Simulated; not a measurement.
# C7H5O2 (charge -1): harmonic frequencies at the relaxed geometry in Python

At which frequencies does C7H5O2 (charge -1) vibrate? Aim: harmonic frequencies at the relaxed geometry, for C7H5O2 (charge -1), run from a script.

All numbers are computed with the Python package of the program. Level of theory: CAM-B3LYP/6-31G*.

## Step 1: The system

Bond lengths: O1–C2 1.274 Å, C2–C3 1.407 Å, C3–C4 1.400 Å, C4–C5 1.391 Å, C5–C6 1.475 Å, C6–O7 1.226 Å, C5–C8 1.389 Å, C2–C9 1.409 Å, C8–C9 1.401 Å, C3–H10 1.090 Å, C4–H11 1.084 Å, C6–H12 1.103 Å, C8–H13 1.085 Å, C9–H14 1.090 Å. Angles (14 of 21 angles, heavy atoms first): O1–C2–C3 122.4°, O1–C2–C9 122.6°, C3–C2–C9 115.0°, C2–C3–C4 123.1°, C3–C4–C5 119.4°, C4–C5–C6 119.1°, C4–C5–C8 120.0°, C6–C5–C8 120.8°, C5–C6–O7 123.5°, C5–C8–C9 119.3°, C2–C9–C8 123.2°, C2–C3–H10 118.0°, C4–C3–H10 118.9°, C3–C4–H11 118.8°.

The script holds or builds the structure itself.

## Step 2: The script

Contents of run_freq.py:

```python
"""Vibrations and zero-point energy of C7H5O2(-)."""

import itertools

import dft as az
from ase.data import atomic_numbers, covalent_radii
import numpy as np

GEOMETRY = """
O    -3.17790   -0.22810   -0.50460
C    -1.92340   -0.13530   -0.30600
C    -1.14110   -1.23370    0.09710
C     0.23860   -1.14930    0.31970
C     0.88570    0.06900    0.13930
C     2.33950    0.15190    0.37530
O     2.98860    1.18290    0.24060
C     0.16400    1.18740   -0.25800
C    -1.21550    1.07150   -0.47290
H    -1.64010   -2.19190    0.24070
H     0.77360   -2.03960    0.62900
H     2.82950   -0.78530    0.68800
H     0.65140    2.14560   -0.40360
H    -1.77270    1.95490   -0.78440
"""


def main() -> None:
    molecule = az.Crystal.molecule()
    for line in GEOMETRY.strip().splitlines():
        symbol, *xyz = line.split()
        molecule = molecule.atom(symbol, [float(v) for v in xyz])

    base = molecule.calculation().basis(gaussian="6-31G*").functional("cam_b3lyp").charge(-1)
    symbols = [site.symbol for site in molecule.cartesian_sites]
    start = np.array([site.position_ang for site in molecule.cartesian_sites], dtype=float)
    def progress(event):
        if event["event"] == "relax_step":
            row = event["data"]
            print(f"step {row['step']:3d}  E = {row['lagrangian_ev']:.6f} eV  largest force component {row['allowed_force_max_ev_ang']:.4f} eV/A")


    summary = base.relax(force_tolerance=0.003).session().plan().execute(on_event=progress).report
    end = np.array(summary["positions_ang"])

    # pairs closer than 1.2 times the sum of covalent radii, before or after
    radius = [covalent_radii[atomic_numbers[s]] for s in symbols]
    span = lambda where, i, j: np.linalg.norm(where[i] - where[j])
    bonded = [(i, j) for i, j in itertools.combinations(range(len(symbols)), 2) if min(span(start, i, j), span(end, i, j)) < 1.2 * (radius[i] + radius[j])]
    print("pair        before    after (A)")
    for i, j in bonded:
        print(f"{symbols[i]}{i}-{symbols[j]}{j}".ljust(10), f"{span(start, i, j):8.4f} {span(end, i, j):8.4f}")

    # frequencies need a stationary point, so they are taken at the relaxed geometry
    minimum = az.Crystal.molecule()
    for symbol, place in zip(symbols, end):
        minimum = minimum.atom(symbol, place.tolist())
    vibrating = minimum.calculation()
    vibrating = vibrating.basis(gaussian="6-31G*")
    vibrating = vibrating.functional("cam_b3lyp")
    vibrating = vibrating.charge(-1).phonons(temperatures=(100, 500, 100))
    vib = vibrating.run(threads=1, backend="cpu").report["vibrations"]
    sums = vib["harmonic_sums"]
    modes = [m["omega_inv_cm"] for m in sums["modes_at_gamma"] if m["rigid_motion"] == "no"]
    print("frequencies (1/cm):", " ".join(f"{w:.0f}" for w in modes))
    print("imaginary modes:", sum(w < 0 for w in modes), " zero-point energy:", round(sums["zero_point_energy_ev"], 4), "eV")
    print("T (K)   F_vib (eV)   S_vib (meV/K)   C_vib (meV/K)")
    for row in zip(sums["temperatures_k"], sums["vibrational_free_energy_ev"], vib["entropy_ev_per_k"], vib["heat_capacity_ev_per_k"]):
        print(f"{row[0]:6.1f} {row[1]:11.4f} {1000 * row[2]:13.4f} {1000 * row[3]:15.4f}")


if __name__ == "__main__":
    main()
```

## Step 3: The run

Run with:

```
python run_freq.py
```

The program printed:

```text
step   1  E = -11429.462382 eV  largest force component 2.6926 eV/A
step   2  E = -11429.637926 eV  largest force component 1.4690 eV/A
step   3  E = -11429.693710 eV  largest force component 0.1855 eV/A
step   4  E = -11429.694677 eV  largest force component 0.0659 eV/A
step   5  E = -11429.694932 eV  largest force component 0.0086 eV/A
step   6  E = -11429.694940 eV  largest force component 0.0015 eV/A
pair        before    after (A)
O0-C1        1.2735   1.2490
C1-C2        1.4075   1.4531
C1-C8        1.4090   1.4558
C2-C3        1.4001   1.3674
C2-H9        1.0898   1.0874
C3-C4        1.3912   1.4148
C3-H10       1.0838   1.0918
C4-C5        1.4752   1.4305
C4-C7        1.3891   1.4178
C5-O6        1.2257   1.2310
C5-H11       1.1028   1.1199
C7-C8        1.4009   1.3652
C7-H12       1.0849   1.0881
C8-H13       1.0899   1.0877
frequencies (1/cm): 105 205 217 320 409 450 461 508 618 651 749 817 820 854 871 969 1001 1002 1037 1120 1177 1282 1289 1348 1451 1482 1539 1578 1667 1707 1776 2836 3142 3184 3198 3205
imaginary modes: 0  zero-point energy: 2.7924 eV
T (K)   F_vib (eV)   S_vib (meV/K)   C_vib (meV/K)
 100.0      2.7893        0.1022          0.1984
 200.0      2.7678        0.3389          0.5312
 300.0      2.7200        0.6225          0.8927
 400.0      2.6426        0.9268          1.2318
 500.0      2.5346        1.2336          1.5199
```

Wall time 17 min (1 thread of Arm Neoverse V1, shared host); peak memory 0.6 GiB.

## Step 4: The runs side by side

The 2 runs, in the order started:

| run | kind of run | energy from run 1 (eV) | SCF cycles in all | CPU time (s) |
| --- | --- | --- | --- | --- |
| 1 | relaxation | 0.0000 | 68 | 100 |
| 2 | phonons | 0.0000 | 522 | 940 |

## Step 5: Path of the relaxation of run 1

Relaxation path:

| step | energy from step 1 (eV) | largest force component (eV/Å) |
| --- | --- | --- |
| 1 | 0.0000 | 2.6926 |
| 2 | -0.1755 | 1.4690 |
| 3 | -0.2313 | 0.1855 |
| 4 | -0.2323 | 0.0659 |
| 5 | -0.2326 | 0.0086 |
| 6 | -0.2326 | 0.0015 |

Step 1 is the start.

Before: Bond lengths: O1–C2 1.274 Å, C2–C3 1.407 Å, C3–C4 1.400 Å, C4–C5 1.391 Å, C5–C6 1.475 Å, C6–O7 1.226 Å, C5–C8 1.389 Å, C2–C9 1.409 Å, C8–C9 1.401 Å, C3–H10 1.090 Å, C4–H11 1.084 Å, C6–H12 1.103 Å, C8–H13 1.085 Å, C9–H14 1.090 Å. Angles (14 of 21 angles, heavy atoms first): O1–C2–C3 122.4°, O1–C2–C9 122.6°, C3–C2–C9 115.0°, C2–C3–C4 123.1°, C3–C4–C5 119.4°, C4–C5–C6 119.1°, C4–C5–C8 120.0°, C6–C5–C8 120.8°, C5–C6–O7 123.5°, C5–C8–C9 119.3°, C2–C9–C8 123.2°, C2–C3–H10 118.0°, C4–C3–H10 118.9°, C3–C4–H11 118.8°.

After: Bond lengths: O1–C2 1.249 Å, C2–C3 1.453 Å, C3–C4 1.367 Å, C4–C5 1.415 Å, C5–C6 1.430 Å, C6–O7 1.231 Å, C5–C8 1.418 Å, C2–C9 1.456 Å, C8–C9 1.365 Å, C3–H10 1.087 Å, C4–H11 1.092 Å, C6–H12 1.120 Å, C8–H13 1.088 Å, C9–H14 1.088 Å. Angles (14 of 21 angles, heavy atoms first): O1–C2–C3 122.9°, O1–C2–C9 122.8°, C3–C2–C9 114.3°, C2–C3–C4 122.1°, C3–C4–C5 122.2°, C4–C5–C6 120.8°, C4–C5–C8 117.2°, C6–C5–C8 121.9°, C5–C6–O7 127.8°, C5–C8–C9 121.7°, C2–C9–C8 122.5°, C2–C3–H10 116.5°, C4–C3–H10 121.4°, C3–C4–H11 119.8°.

## Step 6: Vibrations

Frequencies (cm⁻¹; negative: imaginary): 105, 205, 217, 320, 409, 450, 461, 508, 618, 651, 749, 817, 820, 854, 871, 969, 1001, 1002, 1037, 1120, 1177, 1282, 1289, 1348, 1451, 1482, 1539, 1578, 1667, 1707, 1776, 2836, 3142, 3184, 3198, 3205.

## Step 7: Summary of results

| quantity | value |
| --- | --- |
| runs compared | 2 |
| moves of the relaxation of run 1 | 5 |
| energy gained in run 1 | 0.233 eV |
| last largest force component of run 1 | 0.0015 eV/Å |
| highest frequency | 3205 cm⁻¹ |
| imaginary modes | 0 |
| zero-point energy | 2.792 eV |

In words: In CPU time, run 2 (phonons) cost about 9.1 times as much as run 1 (relaxation). Run 1: The relaxation took 5 moves; the largest shift is 0.054 Å, of atom 7 (O). All frequencies are real, so the geometry is a minimum. The values are harmonic; measured fundamentals also hold anharmonic shifts, mostly downward for stretches. Notes:
- The frequencies are harmonic and unscaled, in a modest basis.
- Anions want diffuse functions, which this basis lacks.
